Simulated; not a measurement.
**V2GeF6: two electronic states of one cell**

An SCF can end in more than one state. Here V2GeF6, a thin slab cut from a crystal, is run from each state found earlier: which lies lowest, and what else changes?

Computed, not measured: unnamed code, DFT, r2SCAN, with U_eff = 4.05 eV on V d, dipole correction along c, plane waves, PAW.

**1. The system as given**

Cell: a = 5.276 Å, b = 7.487 Å, c = 18.605 Å, α = 90.00°, β = 90.00°, γ = 89.47°. First neighbours, in Å of the first eight atoms: Ge1: 4 F at 1.47 to 1.53; V2: 6 F at 2.66 to 2.68; V3: 6 F at 2.63 to 2.70; F4: 1 F at 2.14, 2 V at 2.63 to 2.68; F5: 1 Ge at 1.50; F6: 1 Ge at 1.47; F7: 1 Ge at 1.53; F8: 1 Ge at 1.50.

Coordinates:

```xyz
9
Lattice="5.2755 0.0000 0.0000 0.0696 7.4869 0.0000 0.0000 0.0000 18.6052" Properties=species:S:1:pos:R:3 pbc="T T T"
Ge    4.7981    6.7561    8.5129
V     2.1032    1.1401    8.5000
V     2.1543    4.8225    8.5222
F     3.1828    2.9890   10.1052
F     4.7390    0.7716    8.5083
F     3.7471    6.7453    9.5356
F     4.7567    5.2283    8.5383
F     0.5969    6.7468    9.5573
F     1.0435    2.9995   10.0899
```

The states: A, V2 up, V3 down (collinear spin); B, V2 up, V3 up (collinear spin). Each run reads its own saved solution as saved_state.

**2. State A: the run**

input.yaml

```yaml
crystal:
  lattice:
    - [5.275543, 0.0, 0.0]
    - [0.069623, 7.486866, 0.0]
    - [0.0, 0.0, 18.60524015]
  atoms:
    - { symbol: Ge, position: [0.897584, 0.90239, 0.45755521] }
    - { symbol: V, position: [0.396663, 0.152281, 0.45686054], spin: 2.0 }
    - { symbol: V, position: [0.399863, 0.644134, 0.4580557], spin: -2.0 }
    - { symbol: F, position: [0.59805, 0.399227, 0.54313946] }
    - { symbol: F, position: [0.896932, 0.103067, 0.45730827] }
    - { symbol: F, position: [0.698393, 0.900956, 0.51252174] }
    - { symbol: F, position: [0.892426, 0.698325, 0.45891965] }
    - { symbol: F, position: [0.101255, 0.901158, 0.51368979] }
    - { symbol: F, position: [0.192508, 0.400638, 0.54231582] }
kpoints:
  mp_grid: { grid: [4, 3, 1], shift: [0.0, 0.0, 0.0] }
magnetization:
  spin_polarized: true
scf:
  occupations: { method: gaussian, width: 0.0411 }
  lower_state_search: "off"
  max_iter: 200
hamiltonian:
  pseudopotentials: { kind: paw }
  xc: r2scan
  hubbard:
    projectors: all-electron-ortho-atomic
    sites: [{ species: V, l: d, u_eff: 4.05 }]
efield:
  axis: 3
  dipole_correction: true
basis:
  ecutwfc: 500
  fft_grid_basis: typed
output:
  forces: true
  stress: true
  eigenvalues: true
  bader: true
  populations: true
  elf: true
  write_potential: true
  volumetric_format: npy
  dos:
    e_range: [-12, 8]
    de: 0.05
    projected: { site_lists: { F: [F], Ge: [Ge], V: [V] } }
    method: { smearing: { sigma: 0.1, scheme: gaussian } }
  write_potential_components: true
checkpoint:
  read: saved_state
```

**4. State B: the run**

input.yaml, as its differences from that of step 2:

```diff
@@ -6,11 +6,11 @@
   atoms:
-    - { symbol: Ge, position: [0.897584, 0.90239, 0.45755521] }
+    - { symbol: Ge, position: [0.897584, 0.90239, 0.45755521], spin: 0.0 }
     - { symbol: V, position: [0.396663, 0.152281, 0.45686054], spin: 2.0 }
-    - { symbol: V, position: [0.399863, 0.644134, 0.4580557], spin: -2.0 }
-    - { symbol: F, position: [0.59805, 0.399227, 0.54313946] }
-    - { symbol: F, position: [0.896932, 0.103067, 0.45730827] }
-    - { symbol: F, position: [0.698393, 0.900956, 0.51252174] }
-    - { symbol: F, position: [0.892426, 0.698325, 0.45891965] }
-    - { symbol: F, position: [0.101255, 0.901158, 0.51368979] }
-    - { symbol: F, position: [0.192508, 0.400638, 0.54231582] }
+    - { symbol: V, position: [0.399863, 0.644134, 0.4580557], spin: 2.0 }
+    - { symbol: F, position: [0.59805, 0.399227, 0.54313946], spin: 0.0 }
+    - { symbol: F, position: [0.896932, 0.103067, 0.45730827], spin: 0.0 }
+    - { symbol: F, position: [0.698393, 0.900956, 0.51252174], spin: 0.0 }
+    - { symbol: F, position: [0.892426, 0.698325, 0.45891965], spin: 0.0 }
+    - { symbol: F, position: [0.101255, 0.901158, 0.51368979], spin: 0.0 }
+    - { symbol: F, position: [0.192508, 0.400638, 0.54231582], spin: 0.0 }
 kpoints:
```

(Steps that only read results are left out.)

Q: Predict the outcome of this session. Wanted: for each run, free energy; largest site moment; size of the net moment; gap; pressure; largest force.

**Answer**, as computed:

```tsv
state	free energy (meV/atom)	largest site moment (μB)	size of the net moment (μB/cell)	gap (eV)	pressure (GPa)	largest force (eV/Å)	SCF cycles
A	13.3	3.32	0.00	metal	5.9	20.07	12
B	0.0	3.42	7.03	metal	6.0	20.17	24
```

What this shows: State B lies lowest, 13.3 meV per atom under state A. Every run converged, so convergence alone does not show that a state is the lowest.

Caveats: the exchange-correlation potential is rough where the density is thin; atoms or cell far from equilibrium; stress is the mean over slab and vacuum.

Timing: of two timed runs behind this (inputs of 9 atoms), the shorter took 2 min of wall time and the longer 3.2 min, on 4 threads (processor not recorded). The program was a development build.
